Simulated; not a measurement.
Write a Python script for the program's Python interface that makes energies of removing a hydrogen of CH5FOSSi, SMILES O[SiH](S)CF. Settings (for the species named): PBE0, def2-SVP basis, multiplicity 1, D3BJ dispersion.

```yaml
atoms:
  - { symbol: O, position_ang: [-0.4903, 1.2583, 1.3246] }
  - { symbol: Si, position_ang: [0.5118, 0.3257, 0.4747] }
  - { symbol: S, position_ang: [0.4478, -1.5617, 1.4734] }
  - { symbol: C, position_ang: [0.1420, 0.0878, -1.3034] }
  - { symbol: F, position_ang: [-1.1879, -0.4560, -1.3936] }
  - { symbol: H, position_ang: [-1.4241, 0.9486, 1.4561] }
  - { symbol: H, position_ang: [1.9057, 0.8975, 0.6061] }
  - { symbol: H, position_ang: [-0.6393, -1.9727, 0.9580] }
  - { symbol: H, position_ang: [0.0679, 1.0360, -1.8129] }
  - { symbol: H, position_ang: [0.7495, -0.6148, -1.7800] }
```

`run_bde.py`
```python
import dft as az
from ase import Atoms

params = {
    "basis": "def2-SVP",
    "functional": "pbe0",
    "vdw": "d3bj",
}


def energy(molecule, charge=0, unpaired=0):
    calc = (
        molecule.calculation()
        .basis(gaussian=params["basis"])
        .functional(params["functional"], dispersion=params["vdw"])
    )
    if charge:
        calc = calc.charge(charge)
    if unpaired:
        calc = calc.spin("collinear", total=unpaired)
    report = calc.run(threads=1).report
    if report["published_state_doubts"]:
        print("  doubts:", report["published_state_doubts"])
    return report["free_energy_ev"]

def without(molecule, index):
    rest = az.Crystal.molecule()
    for i, site in enumerate(molecule.cartesian_sites):
        if i != index:
            rest = rest.atom(site.symbol, site.position_ang)
    return rest


def main() -> None:
    atoms = Atoms(["O", "Si", "S", "C", "F", "H", "H", "H", "H", "H"], positions=[
        [-0.4903, 1.2583, 1.3246],
        [0.5118, 0.3257, 0.4747],
        [0.4478, -1.5617, 1.4734],
        [0.142, 0.0878, -1.3034],
        [-1.1879, -0.456, -1.3936],
        [-1.4241, 0.9486, 1.4561],
        [1.9057, 0.8975, 0.6061],
        [-0.6393, -1.9727, 0.958],
        [0.0679, 1.036, -1.8129],
        [0.7495, -0.6148, -1.78],
    ])
    ch5fossi = az.Crystal.molecule_from_ase(atoms)

    whole = energy(ch5fossi, 0)
    hydrogen = energy(az.Crystal.molecule().atom("H", (0, 0, 0)), 0, 1)
    print(f"E(molecule) = {whole:.5f} eV, E(H) = {hydrogen:.5f} eV")
    for index in [5, 6, 7]:
        radical = energy(without(ch5fossi, index), 0, 1)
        print(f"H{index}: homolysis {23.060548 * (radical + hydrogen - whole):.1f} kcal/mol")
        anion = energy(without(ch5fossi, index), -1)
        print(f"H{index}: loss of a proton {23.060548 * (anion - whole):.1f} kcal/mol")


if __name__ == "__main__":
    main()
```

Running `python run_bde.py` prints:
```text
E(molecule) = -24573.26991 eV, E(H) = -13.61361 eV
H5: homolysis 117.6 kcal/mol
H5: loss of a proton 370.3 kcal/mol
H6: homolysis 95.3 kcal/mol
H6: loss of a proton 395.0 kcal/mol
H7: homolysis 88.3 kcal/mol
H7: loss of a proton 353.4 kcal/mol
```

Total energies depend on the basis set; only differences at equal settings carry meaning. The geometry is a force-field or estimated start, not a minimum of this method, and the basis set is short of its limit. All parts are taken at fixed geometry, without zero-point energy. Anions want diffuse functions, which this basis lacks. Finished in 52 s on 1 thread of Arm Neoverse V1 (shared host), peak memory 0.38 GiB.
